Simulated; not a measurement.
# CrInC4N4: from a guess to a relaxed structure, part 3 of 3

The task: take a trial cell of CrInC4N4 to zero force and stress.

DFT PBE, scalar-relativistic, plane waves, PAW. The steps go on from the part before.

### Step 5. Variant: mp_grid.shift [0.5, 0.5, 0.5], hubbard.sites [{species: Cr, l: d, u_eff: 5.0}], hubbard.double_counting fll, dispersion d3bj

input.yaml reads:

```yaml
crystal:
  lattice:
    - [6.1230946993, 0.0, 0.0]
    - [0.0, 6.1230946993, 0.0]
    - [0.0, 0.0, 6.1230946993]
  atoms:
    - { symbol: Cr, position: [0.0, 0.0, 0.0], spin: 3.15 }
    - { symbol: In, position: [0.5, 0.5, 0.5] }
    - { symbol: C, position: [0.1928007332, 0.1928007332, 0.1928007332] }
    - { symbol: C, position: [0.1928007332, 0.8071992668, 0.8071992668] }
    - { symbol: C, position: [0.8071992668, 0.1928007332, 0.8071992668] }
    - { symbol: C, position: [0.8071992668, 0.8071992668, 0.1928007332] }
    - { symbol: "N", position: [0.3038845649, 0.3038845649, 0.3038845649] }
    - { symbol: "N", position: [0.3038845649, 0.6961154351, 0.6961154351] }
    - { symbol: "N", position: [0.6961154351, 0.3038845649, 0.6961154351] }
    - { symbol: "N", position: [0.6961154351, 0.6961154351, 0.3038845649] }
basis:
  ecutwfc: 420
kpoints:
  mp_grid: { grid: [6, 6, 6], shift: [0.5, 0.5, 0.5] }
hamiltonian:
  xc: pbe
  hubbard: { sites: [{ species: Cr, l: d, u_eff: 5.0 }], double_counting: fll }
  dispersion: d3bj
scf:
  occupations: { method: gaussian, width: 0.02 }
output:
  forces: true
  eigenvalues: true
  stress: true
magnetization:
  spin_polarized: true
relax:
  adjacent_minimum: "off"
  f_tol: 0.01
  max_steps: 80
  cell: { stress_tol: 0.05 }
```

The run is started by

```console
> dft run input.yaml --threads 1 --pin off --max-ram 2560MiB --backend cpu --events-out ev --progress --plain --runs-dir out
```

The log of the run:

```text
Warning: RAYON_NUM_THREADS=1 ignored (pool sized by the plan → 1); use --threads N
Cr: projections on atomic orbitals take those of the free atom [Ne] 3s2 3p6 3d5 4s1, of charge +0.00 (hamiltonian.pseudopotentials.projection_atoms); the dataset's partial waves leave at most 7.0e-7 of an orbital's norm unspanned inside its sphere
In: projections on atomic orbitals take those of the free atom [Kr] 4d10 5s2 5p1, of charge +0.00 (hamiltonian.pseudopotentials.projection_atoms); the dataset's partial waves leave at most 3.8e-6 of an orbital's norm unspanned inside its sphere
C: projections on atomic orbitals take those of the free atom [He] 2s2 2p2, of charge +0.00 (hamiltonian.pseudopotentials.projection_atoms); the dataset's partial waves leave at most 3.7e-9 of an orbital's norm unspanned inside its sphere
N: projections on atomic orbitals take those of the free atom [He] 2s2 2p3, of charge +0.00 (hamiltonian.pseudopotentials.projection_atoms); the dataset's partial waves leave at most 9.3e-9 of an orbital's norm unspanned inside its sphere
Engine: dft, x86_64-unknown-linux-gnu
Pseudopotentials: kind: paw
Pseudopotential: Cr, paw, valence charge 14, recommended cutoff 420 eV (normal), Cr.paw
Pseudopotential: In, paw, valence charge 13, recommended cutoff 420 eV (normal), In.paw
Pseudopotential: C, paw, valence charge 4, recommended cutoff 420 eV (normal), C.paw
Pseudopotential: N, paw, valence charge 5, recommended cutoff 420 eV (normal), N.paw
Functional definition: PBE
  parameter kappa = 0.804
  parameter beta = 0.06672455060314922
  exchange = pbe_x(kappa = kappa, mu = beta*pi^2/3)
  correlation = pbe_c(beta = beta)
Crystal: 10 atoms, lattice volume = 229.569 Å³
Basis set: ecut = 420 eV, 4457 PW (Γ), exchange–correlation on 90×90×90 points (8 copies of the dense FFT grid, shifted against one another)
Bands: 44, of which v1, the nominal top of the filled ones, is band 32 counted from 1 (31 counted from 0)
Symmetry: 24 space group operations
Space group: P-43m (ITA 215), of the structure as read, at distance tolerance 6.1e-5 Å
Magnetic group: BNS 215.70 (UNI 1572), of the structure as read, at distance tolerance 6.1e-5 Å
k-points: 10 of 216 (time reversal used)
Non-local potential: Cr, projectors of the file, l = 0: 3, l = 1: 2, l = 2: 3, l = 3: 1
Non-local potential: In, projectors of the file, l = 0: 2, l = 1: 2, l = 2: 2, l = 3: 2
Non-local potential: C, projectors of the file, l = 0: 2, l = 1: 2, l = 2: 1
Non-local potential: N, projectors of the file, l = 0: 2, l = 1: 2, l = 2: 1
PAW form: soft (Blöchl's): semilocal exchange-correlation on the pseudo side does not see the compensation charge
PAW one-centre angular grid: Cr, 590 points (default); XC on 64 Gauss nodes
PAW one-centre angular grid: In, 590 points (default); XC on 64 Gauss nodes
PAW one-centre angular grid: C, 110 points (default); XC on 64 Gauss nodes
PAW one-centre angular grid: N, 110 points (default); XC on 64 Gauss nodes
Initial density: superposition of atomic densities (chi_scale 0.1, normalization cell, long waves kept (reshape's long-wave potential 0.14 eV rms))
Starting moments: Σ|m| = 3.15 μB on 1 of 10 sites
Initial wavefunctions: pseudopotential atomic-orbital guess
Functional: x = pbe(κ = 0.804, μ = 0.2195149727645171), c = pbe(β = 0.06672455060314922)
SCF iter   1: F=—  HF=-11515.447807 eV  |F-HF|=—  |Δ(HF+E_count)|=         —  Δρ=6.82e-2 (↑6.82e-2 ↓4.37e-2)  dr2=2.22e1  dr2_m=2.79e0  M=5.000 μB ∫|m|=5.031 μB  β_m=1.00  ethr=3.10e-3  ⟨swp⟩=8.0  Hψ=4037  notcnv=0
preconditioner: auto → Resta (q_TF=auto, 2.199 Å⁻¹)  ε∞=3.1  [insulator: Δε(μ)=2.895 eV  Ē_g=12.684 eV  σ=0.020 eV  W_gap=1.00  n_scr=32 (ndim 8)  ℏωp=18.2 eV  f_vac=0.223  D(μ)=0.00/eV (n_scr^D=0)  ε∞_Penn≈3.1]
spin=Collinear: Resta preconditioning applied to the charge; magnetization (m = ρ↑ − ρ↓) channel mixes plain (no charge-response kernel on spin).
SCF iter   2: F=—  HF=-11511.283969 eV  |F-HF|=—  |Δ(HF+E_count)|=    4.16e0  Δρ=2.73e-2 (↑2.73e-2 ↓2.71e-2)  dr2=6.28e0  dr2_m=8.92e-2  M=5.000 μB ∫|m|=5.150 μB  β_m=0.30  ethr=3.10e-3  ⟨swp⟩=3.0  Hψ=1983  notcnv=0  defer=70
SCF iter   3: F=—  HF=-11509.632438 eV  |F-HF|=—  |Δ(HF+E_count)|=    1.65e0  Δρ=1.37e-2 (↑1.37e-2 ↓1.21e-2)  dr2=1.04e0  dr2_m=8.11e-2  M=5.000 μB ∫|m|=5.193 μB  β_m=0.30  ethr=3.10e-3  ⟨swp⟩=3.0  Hψ=1806  notcnv=0  defer=72
SCF iter   4: F=—  HF=-11509.488734 eV  |F-HF|=—  |Δ(HF+E_count)|=   1.44e-1  Δρ=8.00e-3 (↑8.00e-3 ↓5.68e-3)  dr2=1.72e-1  dr2_m=4.93e-2  M=5.000 μB ∫|m|=5.221 μB  β_m=0.30  ethr=1.65e-3  ⟨swp⟩=2.5  Hψ=1416  notcnv=0  defer=74
SCF iter   5: F=—  HF=-11509.545600 eV  |F-HF|=—  |Δ(HF+E_count)|=   5.69e-2  Δρ=2.95e-3 (↑2.73e-3 ↓2.95e-3)  dr2=1.98e-2  dr2_m=1.44e-2  M=5.000 μB ∫|m|=5.243 μB  β_m=1.00  ethr=2.73e-4  ⟨swp⟩=2.2  Hψ=1502  notcnv=0  defer=74
SCF iter   6: F=—  HF=-11509.592175 eV  |F-HF|=—  |Δ(HF+E_count)|=   4.66e-2  Δρ=1.72e-3 (↑1.72e-3 ↓9.07e-4)  dr2=1.06e-2  dr2_m=1.49e-3  M=5.000 μB ∫|m|=5.296 μB  β_m=0.30  ethr=3.15e-5  ⟨swp⟩=2.5  Hψ=1675  notcnv=0  defer=74
SCF iter   7: F=—  HF=-11509.603893 eV  |F-HF|=—  |Δ(HF+E_count)|=   1.17e-2  Δρ=1.06e-3 (↑1.06e-3 ↓5.95e-4)  dr2=5.13e-3  dr2_m=5.87e-4  M=5.000 μB ∫|m|=5.310 μB  β_m=1.00  ethr=1.68e-5  ⟨swp⟩=2.5  Hψ=1602  notcnv=0  defer=74
SCF iter   8: F=—  HF=-11509.610141 eV  |F-HF|=—  |Δ(HF+E_count)|=   6.25e-3  Δρ=2.97e-4 (↑2.75e-4 ↓2.97e-4)  dr2=1.83e-4  dr2_m=1.08e-4  M=5.000 μB ∫|m|=5.329 μB  β_m=0.30  ethr=8.14e-6  ⟨swp⟩=2.0  Hψ=1476  notcnv=0  defer=74
SCF iter   9: F=—  HF=-11509.612984 eV  |F-HF|=—  |Δ(HF+E_count)|=   2.84e-3  Δρ=2.00e-4 (↑2.00e-4 ↓1.70e-4)  dr2=1.69e-4  dr2_m=4.12e-5  M=5.000 μB ∫|m|=5.333 μB  β_m=1.00  ethr=2.90e-7  ⟨swp⟩=2.0  Hψ=1476  notcnv=0  defer=74
SCF iter  10: F=—  HF=-11509.614471 eV  |F-HF|=—  |Δ(HF+E_count)|=   1.49e-3  Δρ=7.83e-5 (↑7.83e-5 ↓7.37e-5)  dr2=1.38e-5  dr2_m=8.48e-6  M=5.000 μB ∫|m|=5.341 μB  β_m=1.00  ethr=2.68e-7  ⟨swp⟩=2.0  Hψ=1327  notcnv=0  defer=74
SCF iter  11: F=—  HF=-11509.615201 eV  |F-HF|=—  |Δ(HF+E_count)|=   7.30e-4  Δρ=4.10e-5 (↑3.76e-5 ↓4.10e-5)  dr2=6.26e-6  dr2_m=2.01e-6  M=5.000 μB ∫|m|=5.345 μB  β_m=0.30  ethr=2.19e-8  ⟨swp⟩=2.2  Hψ=1502  notcnv=0  defer=74
Mixer restart at iter 11: flushing history
spin-set hold released at iteration 11 (settled: charge residual and site-moment steps within their bounds): the magnetisation degrees of freedom join the quasi-Newton model from the next iteration; the mixer history was flushed
SCF iter  12: F=—  HF=-11509.615576 eV  |F-HF|=—  |Δ(HF+E_count)|=   3.75e-4  Δρ=6.78e-5 (↑6.78e-5 ↓4.30e-5)  dr2=3.55e-6  dr2_m=5.87e-6  M=5.000 μB ∫|m|=5.346 μB  β_m=0.65  ethr=9.94e-9  ⟨swp⟩=2.0  Hψ=1436  notcnv=0  defer=74
SCF iter  13: F=—  HF=-11509.616024 eV  |F-HF|=—  |Δ(HF+E_count)|=   4.48e-4  Δρ=2.72e-4 (↑2.72e-4 ↓5.50e-5)  dr2=2.60e-4  dr2_m=2.66e-5  M=5.000 μB ∫|m|=5.349 μB  β_m=0.48  ethr=5.63e-9  ⟨swp⟩=3.0  Hψ=1945  notcnv=0  defer=74
SCF iter  14: F=—  HF=-11509.615978 eV  |F-HF|=—  |Δ(HF+E_count)|=   4.53e-5  Δρ=3.74e-5 (↑3.74e-5 ↓2.95e-5)  dr2=1.14e-6  dr2_m=2.16e-6  M=5.000 μB ∫|m|=5.350 μB  β_m=0.70  ethr=5.63e-9  ⟨swp⟩=3.0  Hψ=1732  notcnv=0  defer=74
SCF iter  15: F=—  HF=-11509.615979 eV  |F-HF|=—  |Δ(HF+E_count)|=   7.79e-7  Δρ=1.84e-5 (↑1.84e-5 ↓6.28e-6)  dr2=4.33e-7  dr2_m=3.00e-7  M=5.000 μB ∫|m|=5.351 μB  β_m=0.77  ethr=1.80e-9  ⟨swp⟩=2.0  Hψ=1207  notcnv=0  defer=74
SCF iter  16: F=—  HF=-11509.615979 eV  |F-HF|=—  |Δ(HF+E_count)|=   1.51e-7  Δρ=9.73e-6 (↑2.71e-6 ↓9.73e-6)  dr2=3.82e-7  dr2_m=3.48e-8  M=5.000 μB ∫|m|=5.351 μB  β_m=0.64  ethr=6.88e-10  ⟨swp⟩=2.0  Hψ=1430  notcnv=0  defer=74
iter 17 did not close the SCF: its close was put off until two iterations running show no level that it waits for move by more than its bar (scf_convergence_deferred on its scf_iter line)
SCF iter  17: F=-11509.615979 eV  HF=-11509.615979 eV  |F-HF|=1.39e-9  |Δ(HF+E_count)|=   4.50e-8  Δρ=3.01e-6 (↑3.01e-6 ↓2.66e-6)  dr2=1.16e-8  dr2_m=1.47e-8  M=5.000 μB ∫|m|=5.351 μB  β_m=0.82  ethr=1.59e-10  ⟨swp⟩=11.9  Hψ=4572  notcnv=0
iter 18 did not close the SCF: its close was put off until two iterations running show no level that it waits for move by more than its bar (scf_convergence_deferred on its scf_iter line)
SCF iter  18: F=-11509.615979 eV  HF=-11509.615979 eV  |F-HF|=2.87e-10  |Δ(HF+E_count)|=   1.21e-8  Δρ=3.01e-7 (↑3.01e-7 ↓2.49e-7)  dr2=4.07e-10  dr2_m=8.90e-11  M=5.000 μB ∫|m|=5.351 μB  β_m=0.89  ethr=1.84e-11  ⟨swp⟩=1.6  Hψ=2542  notcnv=0
SCF iter  19: F=-11509.615979 eV  HF=-11509.615979 eV  |F-HF|=3.64e-12  |Δ(HF+E_count)|=  4.37e-11  Δρ=5.21e-8 (↑5.21e-8 ↓3.67e-8)  dr2=1.12e-11  dr2_m=1.43e-12  M=5.000 μB ∫|m|=5.351 μB  ethr=1.00e-12  ⟨swp⟩=1.0  Hψ=2310  notcnv=0
SCF 1 converged in 19 iterations: F = -11509.615979 eV  dr2 = 1.12e-11
relax step   1: F+E_penalty+E_count = -11509.61597932 eV  Δ(F+E_penalty+E_count) = +0.000e0 eV  max|allowed force component| = 8.030e-1 eV/Å  Δτ_max = 0.0000 Å  P = +1.018 GPa  Ω = 229.569 Å³  (19 SCF iters, dr2 threshold 1.00e-7 eV, accepted)
[... from here on, the SCF cycles and remarks between the steps are left out ...]
relax step   2: F+E_penalty+E_count = -11509.75547405 eV  Δ(F+E_penalty+E_count) = -1.395e-1 eV  max|allowed force component| = 2.949e-1 eV/Å  Δτ_max = 0.0377 Å  P = +0.848 GPa  Ω = 234.401 Å³  energy of the carried Pulay correction = -8.036e-3 eV  (9 SCF iters, dr2 threshold 1.00e-6 eV, accepted)
relax step   3: F+E_penalty+E_count = -11509.79389075 eV  Δ(F+E_penalty+E_count) = -3.842e-2 eV  max|allowed force component| = 2.780e-2 eV/Å  Δτ_max = 0.0291 Å  P = +0.202 GPa  Ω = 240.726 Å³  energy of the carried Pulay correction = -1.831e-2 eV  (8 SCF iters, dr2 threshold 1.00e-6 eV, accepted)
relax step   4: F+E_penalty+E_count = -11509.79320038 eV  Δ(F+E_penalty+E_count) = +6.904e-4 eV  max|allowed force component| = 5.079e-3 eV/Å  Δτ_max = 0.0054 Å  P = +0.016 GPa  Ω = 242.189 Å³  energy of the carried Pulay correction = -2.064e-2 eV  (7 SCF iters, dr2 threshold 1.02e-7 eV, accepted)
relax step   5: F+E_penalty+E_count = -11509.81933825 eV  Δ(F+E_penalty+E_count) = -2.614e-2 eV  max|allowed force component| = 5.896e-3 eV/Å  Δτ_max = 0.0000 Å  P = +0.165 GPa  Ω = 242.189 Å³  stress off target by 1.65e-1 GPa  SCF on the basis re-selected at this cell (its energy is not comparable with the rows above)  (8 SCF iters)
relax step   6: F+E_penalty+E_count = -11509.81829611 eV  Δ(F+E_penalty+E_count) = +1.042e-3 eV  max|allowed force component| = 5.599e-4 eV/Å  Δτ_max = 0.0025 Å  P = +0.014 GPa  Ω = 243.245 Å³  energy of the carried Pulay correction = -1.678e-3 eV  (7 SCF iters, dr2 threshold 6.84e-8 eV, accepted)
relax step   7: F+E_penalty+E_count = -11509.82022788 eV  Δ(F+E_penalty+E_count) = -1.932e-3 eV  max|allowed force component| = 6.757e-4 eV/Å  Δτ_max = 0.0000 Å  P = +0.019 GPa  Ω = 243.245 Å³  stress off target by 1.92e-2 GPa  SCF on the basis re-selected at this cell (its energy is not comparable with the rows above)  (8 SCF iters)
basis re-selected at this cell: Δ(F+E_penalty+E_count) = -1.932e-3 eV, ΔP = +0.005 GPa vs the last step (what re-selecting the basis moved, of the pressure what is left beyond the Pulay correction that the steps carried, after the strain that the cell walked since its last selection, with what the two solves' SCF thresholds leave and, on support functions, any second-order correction that the steps lacked; it is no measure of the basis error at this ecutwfc). This SCF's stress stands 1.92e-2 GPa from its target on what of the cell is left free (relax.cell.stress_tol is 5.00e-2 GPa) and its largest allowed force component is 6.76e-4 eV/Å (relax.f_tol is 1.00e-2 eV/Å): within both
SCF converged after 8 iterations
Magnetization: 5.0000 μB (34.0000 up, 29.0000 down)
Absolute magnetization: 5.2979 μB (∫|ρ↑−ρ↓|, with the PAW one-centre terms)
Spin contamination: 0.0269 ħ² per cell (⟨S²⟩ above its minimum at these occupations)
Per-site moments (μB) at R_I (Å): [(3.417823758477034, 0.8913083761296141), (0.003803621895868506, 0.8551601692393731), (-0.01763802029172796, 0.48352015928923003), (-0.017638020291727913, 0.48352015928922976), (-0.01763802029172791, 0.48352015928922976), (-0.017638020291727938, 0.48352015928922976), (0.031222911819938068, 0.48352015928923003), (0.031222911819938103, 0.48352015928922976), (0.03122291181993808, 0.48352015928922976), (0.031222911819938016, 0.48352015928922976)]
Free energy (F): -11509.820228 eV
Harris-Foulkes:  -11509.820228 eV  (|F-HF|=1.82e-11)
Internal energy: -11509.820228 eV  (E = F + TS)
E sigma→0 (E₀):  -11509.820228 eV
Fermi energy:    2.078302 eV
--- Per-component energies (eV) ---
  E_band       = -790.784832
  E_kinetic    = 1437.102182
  E_local      = -7052.523258  (includes V_loc(G=0)·N_el)
  E_nonlocal   = 759.154702
  E_hartree    = 2765.590382
  E_xc         = -768.129208
  E_vxc        = -794.224120  (∫ρ·V_xc dr)
  E_hubbard    = 1.348794  (on-site DFT+U / exact-exchange correction)
  E_vhub       = -9.261798  (the Hubbard potential's part of the band-sum identity)
  E_paw        = -6267.529458  (= ΣΔE_a)
  E_vpaw       = -662.214181  (= ΣTr[D̂ρ^β])
  E_aug_tail   = 0.000810  (compensation charges beyond the density's cutoff)
  E_ewald      = -2383.916226
  E_disp       = -0.918948  (pairwise vdW)
  E_smearing   = -0.000000  (= −TS)
  E_closure    = -0.000000  (closes the sum)
  Σ components = -11509.820228   (vs F -11509.820228, Δ=0.00e0)
--- Forces (eV/Å), atoms counted from 1 ---
  atom   1  Cr     0.00000000     0.00000000    -0.00000000
  atom   2  In     0.00000000     0.00000000    -0.00000000
  atom   3  C      0.00059690     0.00059690     0.00059690
  atom   4  C      0.00059690    -0.00059690    -0.00059690
  atom   5  C     -0.00059690     0.00059690    -0.00059690
  atom   6  C     -0.00059690    -0.00059690     0.00059690
  atom   7  N     -0.00067568    -0.00067568    -0.00067568
  atom   8  N     -0.00067568     0.00067568     0.00067568
  atom   9  N      0.00067568    -0.00067568     0.00067568
  atom  10  N      0.00067568     0.00067568    -0.00067568
  max |Σ_I F_I| component: 1.24e-17 eV/Å
--- Stress (GPa, compression-positive) ---
        0.019227      -0.000000       0.000000
       -0.000000       0.019227      -0.000000
        0.000000       0.000000       0.019227
  P = ⅓ Tr σ = 0.0192 GPa (0.192 kbar)
--- Band table (eV; the first three rows and the last of 20) ---
  k-point 0 ↑: bands = ["-69.6175", "-41.0277", "-41.0277", "-41.0277", "-17.3717", "-17.3536", "-17.3536", "-17.3527", "-14.5578", "-14.5576", "-14.5576", "-14.3818", "-14.3818", "-9.0390", "-6.6365", "-6.6078", "-6.6078", "-4.6001", "-3.7366", "-3.7366", "-3.6841", "-3.6230", "-3.6230", "-3.2797", "-3.2797", "-3.2520", "-3.2015", "-3.1655", "-3.1655", "-0.5720", "-0.5720", "0.4896", "0.4991", "0.4991", "3.9306", "4.2505", "4.2814", "4.2814", "5.0214", "5.0214", "5.4437", "5.4437", "5.5112", "5.7622"]
[... 3 lines left out ...]
Occupation matrices written to <dir>
--- Relaxed structure (5 steps of the walk, 5 accepted, 2 SCFs on fresh bases) ---
  F+E_penalty+E_count = -11509.82022788 eV   max|allowed force component| = 6.757e-4 eV/Å   (the final SCF, on the basis selected at the relaxed cell)
  cell:  # Å, volume = 243.2452 Å³
    - [6.242349473572105, -2.4074124304840445e-35, 7.222237291452143e-35]
    - [-5.376554428081033e-34, 6.242349473572105, -4.196922337143852e-33]
    - [5.858036914177842e-34, -4.1648235047373975e-33, 6.242349473572105]
  atoms:
    - { symbol: Cr, position: [3.718421278834425e-20, -1.5050752795282339e-19, 1.0624060796669902e-20] }
    - { symbol: In, position: [0.49999999999999994, 0.49999999999999994, 0.49999999999999994] }
    - { symbol: C, position: [0.1998459396381162, 0.1998459396381162, 0.1998459396381162] }
    - { symbol: C, position: [0.1998459396381162, 0.8001540603618836, 0.8001540603618836] }
    - { symbol: C, position: [0.8001540603618836, 0.1998459396381162, 0.8001540603618836] }
    - { symbol: C, position: [0.8001540603618836, 0.8001540603618836, 0.1998459396381162] }
    - { symbol: N, position: [0.3082590805386073, 0.3082590805386073, 0.3082590805386073] }
    - { symbol: N, position: [0.3082590805386073, 0.6917409194613926, 0.6917409194613926] }
    - { symbol: N, position: [0.6917409194613926, 0.3082590805386073, 0.6917409194613926] }
    - { symbol: N, position: [0.6917409194613926, 0.6917409194613926, 0.3082590805386073] }
```

Run time: 74 s. Hardware: 1 thread of AMD EPYC 9R45 (Zen 5), shared host; peak memory 0.7 GiB.

| run | ending | energy change | pressure (GPa) | gap (eV) | abs. moment (μB) | force (eV/Å) | cycles | time |
| --- | --- | --- | --- | --- | --- | --- | --- | --- |
| step 4 | converged | 0 | 0.0 | 1.23 | 5.13 | 0.01 | - | 68 s |
| variant | converged | +93.2 meV/atom (Hubbard term changed: no physical gain or loss) (dispersion and other settings together) | 0.0 | 2.80 | 5.30 | 0.00 | - | 74 s |

Changing the k-point mesh, Hubbard U, double counting of the Hubbard term and dispersion term moves the energy by +93.2 meV/atom, and the gap on the mesh goes from 1.23 to 2.80 eV, the absolute moment goes from 5.13 to 5.30 μB and the final volume goes from 230.58 to 243.25 Å³. The U term adds an energy of its own, so the shift says nothing about which run is better. A gap read on a mesh depends on which points the mesh holds, and a coarse mesh shifts the density too.

### Step 6. Results

This closing draws on all 3 parts. Changes of volume or cell count from the first structure of part 1.

```
                                                              quantity                                                                      value
                                symmetry at the end (tolerance 0.02 Å)                                                space group P-43m (No. 215)
                                                     conventional cell  a = 6.132 Å, b = 6.132 Å, c = 6.132 Å, α = 90.00°, β = 90.00°, γ = 90.00°
                                                                volume                                                              23.06 Å³/atom
energy over the elements (uncorrected; H, N, O, F and Cl as molecules)                                                              +0.47 eV/atom
                                                       gap on the mesh                                                                    1.23 eV
                                                          total moment                                                               5.00 μB/cell
```

In words: The space group P-43m (No. 215) is kept, and the volume per atom grows by 6.2 % from the first guess. The formation energy is positive, so the separate elements lie lower. No finished test with a distortion of lower symmetry is shown, so the end may be a saddle point. Other magnetic orders were not searched.

Spin-orbit coupling is left out, though the cell holds In; it can move the gap.
